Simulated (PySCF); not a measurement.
# C₂H₄BFO₃: core binding energies at several levels of theory, part 3 of 4

PySCF 2.14.0. Atoms count from 0.

## 7. Core holes by ΔSCF: HF, X2C

The job: settings as JSON, then the geometry in Å.

```
{"job": {"kind": "xps", "xc": "HF"}, "charge": 0, "multiplicity": 1}
O      2.431280    -0.829902     0.059787
B      1.138019    -0.462023     0.045164
O      0.622814     0.637290     0.680904
C     -0.773164     0.621790     0.473151
C     -1.010493    -0.483064    -0.567937
F     -1.261308     0.072244    -1.790415
O      0.173934    -1.193708    -0.617999
H      2.973360    -0.228504     0.579469
H     -1.294065     0.408175     1.421300
H     -1.121748     1.590108     0.084312
H     -1.851582    -1.157812    -0.339208
```

Level: delta-SCF UKS HF, pcX-2 on the ionised atom, pcseg-1 elsewhere, spin-free X2C.

The log of the run:

```text
ground state, core basis on atom 0 (O), 149 functions
  cycle   1  E = -426.94626529  |g| = 9.31e-01
  cycle   2  E = -427.08407876  |g| = 5.29e-01
  cycle   3  E = -427.13329759  |g| = 7.00e-02
  cycle   4  E = -427.13477696  |g| = 1.70e-02
  cycle   5  E = -427.13486338  |g| = 4.43e-03
  cycle   6  E = -427.13487040  |g| = 1.58e-03
  cycle   7  E = -427.13487127  |g| = 5.02e-04
  cycle   8  E = -427.13487136  |g| = 1.45e-04
  E(ground) = -427.13487136 Eh
hole in O 1s of atom 0
  cycle   1  E = -406.53823253  |g| = 2.19e+00
  cycle   2  E = -407.07810767  |g| = 1.09e+00
  cycle   3  E = -407.31972734  |g| = 9.76e-02
  cycle   4  E = -407.32237519  |g| = 2.31e-02
  cycle   5  E = -407.32268760  |g| = 1.34e-02
  cycle   6  E = -407.32283646  |g| = 4.86e-03
  cycle   7  E = -407.32286162  |g| = 1.46e-03
  cycle   8  E = -407.32286395  |g| = 5.76e-04
  cycle   9  E = -407.32286425  |g| = 2.36e-04
  E(ion) = -407.32286425 Eh   <S^2> = 0.7665   hole on atom = 1.000   binding energy = 539.112 eV
ground state, core basis on atom 1 (B), 149 functions
  cycle   1  E = -427.10866538  |g| = 4.54e-02
  cycle   2  E = -427.10895273  |g| = 2.10e-02
  cycle   3  E = -427.10902471  |g| = 4.44e-03
  cycle   4  E = -427.10902894  |g| = 6.79e-04
  cycle   5  E = -427.10902908  |g| = 2.58e-04
  E(ground) = -427.10902908 Eh
hole in B 1s of atom 1
  cycle   1  E = -419.42688949  |g| = 1.17e+00
  cycle   2  E = -419.69797739  |g| = 4.92e-01
  cycle   3  E = -419.78078259  |g| = 1.43e-01
  cycle   4  E = -419.78808666  |g| = 3.03e-02
  cycle   5  E = -419.78861593  |g| = 1.26e-02
  cycle   6  E = -419.78883682  |g| = 6.53e-03
  cycle   7  E = -419.78892348  |g| = 3.09e-03
  cycle   8  E = -419.78894254  |g| = 1.43e-03
  cycle   9  E = -419.78894654  |g| = 6.52e-04
  cycle  10  E = -419.78894720  |g| = 2.93e-04
  E(ion) = -419.78894720 Eh   <S^2> = 0.7713   hole on atom = 1.000   binding energy = 199.190 eV
ground state, core basis on atom 2 (O), 149 functions
  cycle   1  E = -427.13713711  |g| = 3.72e-02
  cycle   2  E = -427.13725711  |g| = 8.39e-03
  cycle   3  E = -427.13726694  |g| = 4.74e-03
  cycle   4  E = -427.13727071  |g| = 4.65e-04
  E(ground) = -427.13727071 Eh
hole in O 1s of atom 2
  cycle   1  E = -406.53694277  |g| = 2.20e+00
  cycle   2  E = -407.05581474  |g| = 1.16e+00
  cycle   3  E = -407.33881455  |g| = 1.12e-01
  cycle   4  E = -407.34235042  |g| = 2.84e-02
  cycle   5  E = -407.34274491  |g| = 1.43e-02
  cycle   6  E = -407.34292452  |g| = 5.55e-03
  cycle   7  E = -407.34295816  |g| = 1.80e-03
  cycle   8  E = -407.34296184  |g| = 5.73e-04
  cycle   9  E = -407.34296221  |g| = 2.23e-04
  E(ion) = -407.34296221 Eh   <S^2> = 0.7681   hole on atom = 1.000   binding energy = 538.631 eV
ground state, core basis on atom 3 (C), 149 functions
  cycle   1  E = -427.10912385  |g| = 4.74e-02
  cycle   2  E = -427.10937825  |g| = 2.59e-02
  cycle   3  E = -427.10949279  |g| = 3.98e-03
  cycle   4  E = -427.10949647  |g| = 6.54e-04
  cycle   5  E = -427.10949662  |g| = 3.04e-04
  E(ground) = -427.10949662 Eh
hole in C 1s of atom 3
  cycle   1  E = -415.79319520  |g| = 1.49e+00
  cycle   2  E = -416.13040921  |g| = 7.94e-01
  cycle   3  E = -416.32815507  |g| = 1.33e-01
  cycle   4  E = -416.33490042  |g| = 3.94e-02
  cycle   5  E = -416.33576791  |g| = 1.85e-02
  cycle   6  E = -416.33633291  |g| = 1.14e-02
  cycle   7  E = -416.33669343  |g| = 4.99e-03
  cycle   8  E = -416.33675330  |g| = 2.17e-03
  cycle   9  E = -416.33676190  |g| = 9.87e-04
  cycle  10  E = -416.33676375  |g| = 5.16e-04
  cycle  11  E = -416.33676433  |g| = 2.08e-04
  E(ion) = -416.33676433 Eh   <S^2> = 0.7956   hole on atom = 1.000   binding energy = 293.141 eV
ground state, core basis on atom 4 (C), 149 functions
  cycle   1  E = -427.11471700  |g| = 3.70e-02
  cycle   2  E = -427.11489337  |g| = 8.30e-03
  cycle   3  E = -427.11490538  |g| = 3.68e-03
  cycle   4  E = -427.11490806  |g| = 6.25e-04
  cycle   5  E = -427.11490819  |g| = 2.45e-04
  E(ground) = -427.11490819 Eh
hole in C 1s of atom 4
  cycle   1  E = -415.72250750  |g| = 1.49e+00
  cycle   2  E = -416.02697327  |g| = 8.58e-01
  cycle   3  E = -416.24807534  |g| = 1.67e-01
  cycle   4  E = -416.25821837  |g| = 4.60e-02
  cycle   5  E = -416.25938862  |g| = 2.05e-02
  cycle   6  E = -416.26008299  |g| = 1.31e-02
  cycle   7  E = -416.26057951  |g| = 6.47e-03
  cycle   8  E = -416.26070013  |g| = 2.99e-03
  cycle   9  E = -416.26071840  |g| = 1.43e-03
  cycle  10  E = -416.26072216  |g| = 7.77e-04
  cycle  11  E = -416.26072347  |g| = 3.49e-04
  E(ion) = -416.26072347 Eh   <S^2> = 0.8044   hole on atom = 1.000   binding energy = 295.357 eV
ground state, core basis on atom 5 (F), 149 functions
  cycle   1  E = -427.15842019  |g| = 4.00e-02
  cycle   2  E = -427.15852257  |g| = 1.02e-02
  cycle   3  E = -427.15853614  |g| = 5.19e-03
  cycle   4  E = -427.15854019  |g| = 6.69e-04
  cycle   5  E = -427.15854040  |g| = 2.46e-04
  E(ground) = -427.15854040 Eh
hole in F 1s of atom 5
  cycle   1  E = -400.83622245  |g| = 2.56e+00
  cycle   2  E = -401.49860506  |g| = 1.17e+00
  cycle   3  E = -401.72313766  |g| = 8.88e-02
  cycle   4  E = -401.72514089  |g| = 2.54e-02
  cycle   5  E = -401.72541668  |g| = 1.24e-02
  cycle   6  E = -401.72551339  |g| = 3.69e-03
  cycle   7  E = -401.72552437  |g| = 1.19e-03
  cycle   8  E = -401.72552567  |g| = 4.73e-04
  E(ion) = -401.72552567 Eh   <S^2> = 0.7616   hole on atom = 1.000   binding energy = 692.068 eV
ground state, core basis on atom 6 (O), 149 functions
  cycle   1  E = -427.13769288  |g| = 6.34e-02
  cycle   2  E = -427.13806021  |g| = 3.40e-02
  cycle   3  E = -427.13823266  |g| = 4.47e-03
  cycle   4  E = -427.13823640  |g| = 6.49e-04
  cycle   5  E = -427.13823653  |g| = 3.17e-04
  E(ground) = -427.13823653 Eh
hole in O 1s of atom 6
  cycle   1  E = -406.53713598  |g| = 2.20e+00
  cycle   2  E = -407.05796614  |g| = 1.15e+00
  cycle   3  E = -407.33544162  |g| = 1.14e-01
  cycle   4  E = -407.33898973  |g| = 3.01e-02
  cycle   5  E = -407.33939700  |g| = 1.42e-02
  cycle   6  E = -407.33957453  |g| = 5.56e-03
  cycle   7  E = -407.33960666  |g| = 1.83e-03
  cycle   8  E = -407.33961034  |g| = 5.94e-04
  cycle   9  E = -407.33961070  |g| = 2.57e-04
  E(ion) = -407.33961070 Eh   <S^2> = 0.7675   hole on atom = 1.000   binding energy = 538.748 eV
```

Wall time 36 s (1 thread of Arm Neoverse V1, shared host); peak memory 0.56 GiB.

The holes in one table. −ε is the ground-state orbital energy:

```csv
hole,stands for,environment,ΔSCF (eV),−ε (eV),⟨S²⟩
O1s on O0,O0,"oxygen bonded to B, H",539.11,560.5,0.767
B1s on B1,B1,"boron bonded to 3 O, in a 5-membered ring",199.19,209.0,0.771
O1s on O2,O2,"oxygen bonded to C, B, in a 5-membered ring",538.63,560.6,0.768
C1s on C3,C3,sp3 CH2 bonded to O,293.14,307.9,0.796
C1s on C4,C4,sp3 CH bonded to F and O,295.36,310.0,0.804
F1s on F5,F5,fluorine on an sp3 carbon,692.07,716.3,0.762
O1s on O6,O6,"oxygen bonded to C, B, in a 5-membered ring",538.75,560.6,0.768
```

## 8. Core holes by ΔSCF: SCAN, X2C

The job, as its differences from that of step 7:

```diff
@@ -1,2 +1,2 @@
-{"job": {"kind": "xps", "xc": "HF"}, "charge": 0, "multiplicity": 1}
+{"job": {"kind": "xps", "basis": "pcX-1"}, "charge": 0, "multiplicity": 1}
 O      2.431280    -0.829902     0.059787
```

With the program's defaults for keys left out, this is: delta-SCF UKS SCAN, pcX-1 on the ionised atom, pcseg-1 elsewhere, spin-free X2C.

The log of the run:

```text
ground state, core basis on atom 0 (O), 128 functions
  cycle   1  E = -428.97225056  |g| = 1.06e+00
  cycle   2  E = -428.63220784  |g| = 1.74e+00
  cycle   3  E = -429.16089596  |g| = 1.12e-01
  cycle   4  E = -429.16317460  |g| = 5.57e-02
  cycle   5  E = -429.16380704  |g| = 1.73e-02
  cycle   6  E = -429.16385119  |g| = 6.95e-03
  cycle   7  E = -429.16386048  |g| = 1.54e-03
  cycle   8  E = -429.16386080  |g| = 6.83e-04
  cycle   9  E = -429.16385940  |g| = 1.91e-04
  E(ground) = -429.17494604 Eh
hole in O 1s of atom 0
  cycle   1  E = -408.54585391  |g| = 2.21e+00
  cycle   2  E = -407.29142699  |g| = 2.39e+00
  cycle   3  E = -409.10340253  |g| = 7.50e-01
  cycle   4  E = -409.28500277  |g| = 3.69e-01
  cycle   5  E = -409.32155748  |g| = 1.38e-01
  cycle   6  E = -409.32702800  |g| = 6.09e-02
  cycle   7  E = -409.32839832  |g| = 1.85e-02
  cycle   8  E = -409.32851230  |g| = 6.57e-03
  cycle   9  E = -409.32853120  |g| = 2.03e-03
  cycle  10  E = -409.32853222  |g| = 1.29e-03
  cycle  11  E = -409.32853162  |g| = 3.38e-04
  E(ion) = -409.34040095 Eh   <S^2> = 0.7603   hole on atom = 1.000   binding energy = 539.725 eV
ground state, core basis on atom 1 (B), 128 functions
  cycle   1  E = -429.16323072  |g| = 3.24e-02
  cycle   2  E = -429.16308639  |g| = 3.84e-02
  cycle   3  E = -429.16333497  |g| = 9.19e-03
  cycle   4  E = -429.16334734  |g| = 2.70e-03
  cycle   5  E = -429.16335075  |g| = 5.97e-04
  cycle   6  E = -429.16335077  |g| = 2.50e-04
  E(ground) = -429.17767437 Eh
hole in B 1s of atom 1
  cycle   1  E = -421.49203736  |g| = 1.18e+00
  cycle   2  E = -420.34324230  |g| = 1.84e+00
  cycle   3  E = -421.75386703  |g| = 5.30e-01
  cycle   4  E = -421.84032526  |g| = 2.76e-01
  cycle   5  E = -421.86128084  |g| = 1.10e-01
  cycle   6  E = -421.86510487  |g| = 4.71e-02
  cycle   7  E = -421.86588656  |g| = 1.84e-02
  cycle   8  E = -421.86602582  |g| = 5.37e-03
  cycle   9  E = -421.86604524  |g| = 1.85e-03
  cycle  10  E = -421.86604892  |g| = 1.76e-03
  cycle  11  E = -421.86605018  |g| = 7.44e-04
  cycle  12  E = -421.86605068  |g| = 5.30e-04
  cycle  13  E = -421.86605090  |g| = 6.01e-05
  E(ion) = -421.87995450 Eh   <S^2> = 0.7712   hole on atom = 1.000   binding energy = 198.581 eV
ground state, core basis on atom 2 (O), 128 functions
  cycle   1  E = -429.16486295  |g| = 2.52e-02
  cycle   2  E = -429.16482441  |g| = 2.09e-02
  cycle   3  E = -429.16488201  |g| = 1.21e-02
  cycle   4  E = -429.16490169  |g| = 2.88e-03
  cycle   5  E = -429.16490343  |g| = 6.89e-04
  cycle   6  E = -429.16490319  |g| = 8.28e-05
  E(ground) = -429.17592531 Eh
hole in O 1s of atom 2
  cycle   1  E = -408.54440105  |g| = 2.22e+00
  cycle   2  E = -407.95519522  |g| = 2.25e+00
  cycle   3  E = -409.24002768  |g| = 5.52e-01
  cycle   4  E = -409.29431828  |g| = 3.70e-01
  cycle   5  E = -409.34324594  |g| = 6.55e-02
  cycle   6  E = -409.34462071  |g| = 2.29e-02
  cycle   7  E = -409.34482380  |g| = 6.43e-03
  cycle   8  E = -409.34483279  |g| = 4.12e-03
  cycle   9  E = -409.34483881  |g| = 7.09e-04
  cycle  10  E = -409.34483922  |g| = 2.36e-04
  E(ion) = -409.35703518 Eh   <S^2> = 0.7613   hole on atom = 1.000   binding energy = 539.299 eV
ground state, core basis on atom 3 (C), 128 functions
  cycle   1  E = -429.16161126  |g| = 3.72e-02
  cycle   2  E = -429.16133267  |g| = 4.98e-02
  cycle   3  E = -429.16186006  |g| = 8.43e-03
  cycle   4  E = -429.16187052  |g| = 5.26e-03
  cycle   5  E = -429.16187403  |g| = 6.05e-04
  cycle   6  E = -429.16187534  |g| = 2.48e-04
  E(ground) = -429.17582364 Eh
hole in C 1s of atom 3
  cycle   1  E = -417.84558033  |g| = 1.50e+00
  cycle   2  E = -416.24042114  |g| = 2.35e+00
  cycle   3  E = -418.23819232  |g| = 6.24e-01
  cycle   4  E = -418.32987614  |g| = 4.20e-01
  cycle   5  E = -418.39017092  |g| = 9.90e-02
  cycle   6  E = -418.39335420  |g| = 3.85e-02
  cycle   7  E = -418.39390726  |g| = 9.46e-03
  cycle   8  E = -418.39395356  |g| = 4.44e-03
  cycle   9  E = -418.39396754  |g| = 2.74e-03
  cycle  10  E = -418.39397029  |g| = 1.57e-03
  cycle  11  E = -418.39397290  |g| = 4.73e-04
  E(ion) = -418.40748976 Eh   <S^2> = 0.7724   hole on atom = 1.000   binding energy = 293.021 eV
ground state, core basis on atom 4 (C), 128 functions
  cycle   1  E = -429.16097832  |g| = 4.76e-02
  cycle   2  E = -429.16060589  |g| = 6.14e-02
  cycle   3  E = -429.16145237  |g| = 5.03e-03
  cycle   4  E = -429.16145029  |g| = 4.59e-03
  cycle   5  E = -429.16145372  |g| = 5.70e-04
  cycle   6  E = -429.16145529  |g| = 2.42e-04
  E(ground) = -429.17491624 Eh
hole in C 1s of atom 4
  cycle   1  E = -417.77521624  |g| = 1.50e+00
  cycle   2  E = -413.97484693  |g| = 2.91e+00
  cycle   3  E = -417.90085898  |g| = 1.02e+00
  cycle   4  E = -418.24348043  |g| = 4.52e-01
  cycle   5  E = -418.30767302  |g| = 1.71e-01
  cycle   6  E = -418.31470995  |g| = 8.68e-02
  cycle   7  E = -418.31725622  |g| = 2.08e-02
  cycle   8  E = -418.31742272  |g| = 7.85e-03
  cycle   9  E = -418.31744881  |g| = 3.22e-03
  cycle  10  E = -418.31745517  |g| = 1.25e-03
  cycle  11  E = -418.31745617  |g| = 7.99e-04
  cycle  12  E = -418.31745653  |g| = 4.26e-04
  E(ion) = -418.33131216 Eh   <S^2> = 0.7724   hole on atom = 1.000   binding energy = 295.069 eV
ground state, core basis on atom 5 (F), 128 functions
  cycle   1  E = -429.15911328  |g| = 4.58e-02
  cycle   2  E = -429.15890035  |g| = 4.75e-02
  cycle   3  E = -429.15938426  |g| = 1.21e-02
  cycle   4  E = -429.15940301  |g| = 5.79e-03
  cycle   5  E = -429.15940857  |g| = 7.29e-04
  cycle   6  E = -429.15940858  |g| = 3.33e-04
  E(ground) = -429.17542638 Eh
hole in F 1s of atom 5
  cycle   1  E = -402.81634691  |g| = 2.57e+00
  cycle   2  E = -402.48332248  |g| = 2.24e+00
  cycle   3  E = -403.52566619  |g| = 6.41e-01
  cycle   4  E = -403.61126541  |g| = 4.47e-01
  cycle   5  E = -403.68566103  |g| = 7.34e-02
  cycle   6  E = -403.68725298  |g| = 3.78e-02
  cycle   7  E = -403.68782581  |g| = 8.52e-03
  cycle   8  E = -403.68785045  |g| = 3.28e-03
  cycle   9  E = -403.68785364  |g| = 1.01e-03
  cycle  10  E = -403.68785375  |g| = 5.02e-04
  cycle  11  E = -403.68785572  |g| = 1.15e-04
  E(ion) = -403.70949880 Eh   <S^2> = 0.7567   hole on atom = 1.000   binding energy = 692.963 eV
ground state, core basis on atom 6 (O), 128 functions
  cycle   1  E = -429.16519698  |g| = 3.69e-02
  cycle   2  E = -429.16490388  |g| = 5.26e-02
  cycle   3  E = -429.16532892  |g| = 8.25e-03
  cycle   4  E = -429.16533731  |g| = 4.09e-03
  cycle   5  E = -429.16534170  |g| = 6.54e-04
  cycle   6  E = -429.16534082  |g| = 1.33e-04
  E(ground) = -429.17669376 Eh
hole in O 1s of atom 6
  cycle   1  E = -408.54052054  |g| = 2.22e+00
  cycle   2  E = -407.94902237  |g| = 2.27e+00
  cycle   3  E = -409.21764719  |g| = 6.11e-01
  cycle   4  E = -409.28226468  |g| = 4.22e-01
  cycle   5  E = -409.34066375  |g| = 6.08e-02
  cycle   6  E = -409.34161818  |g| = 3.07e-02
  cycle   7  E = -409.34196575  |g| = 8.86e-03
  cycle   8  E = -409.34198788  |g| = 4.25e-03
  cycle   9  E = -409.34199622  |g| = 9.78e-04
  cycle  10  E = -409.34199689  |g| = 5.65e-04
  cycle  11  E = -409.34199766  |g| = 1.35e-04
  E(ion) = -409.35407156 Eh   <S^2> = 0.7608   hole on atom = 1.000   binding energy = 539.401 eV
```

It took 43 s on 1 thread of Arm Neoverse V1, shared host; peak memory 0.56 GiB.

The holes in one table. −ε is the ground-state orbital energy:

```csv
hole,stands for,environment,ΔSCF (eV),−ε (eV),⟨S²⟩
O1s on O0,O0,"oxygen bonded to B, H",539.73,517.0,0.760
B1s on B1,B1,"boron bonded to 3 O, in a 5-membered ring",198.58,181.8,0.771
O1s on O2,O2,"oxygen bonded to C, B, in a 5-membered ring",539.30,517.1,0.761
C1s on C3,C3,sp3 CH2 bonded to O,293.02,275.6,0.772
C1s on C4,C4,sp3 CH bonded to F and O,295.07,277.5,0.772
F1s on F5,F5,fluorine on an sp3 carbon,692.96,666.3,0.757
O1s on O6,O6,"oxygen bonded to C, B, in a 5-membered ring",539.40,517.2,0.761
```

[end of part 3 of 4]
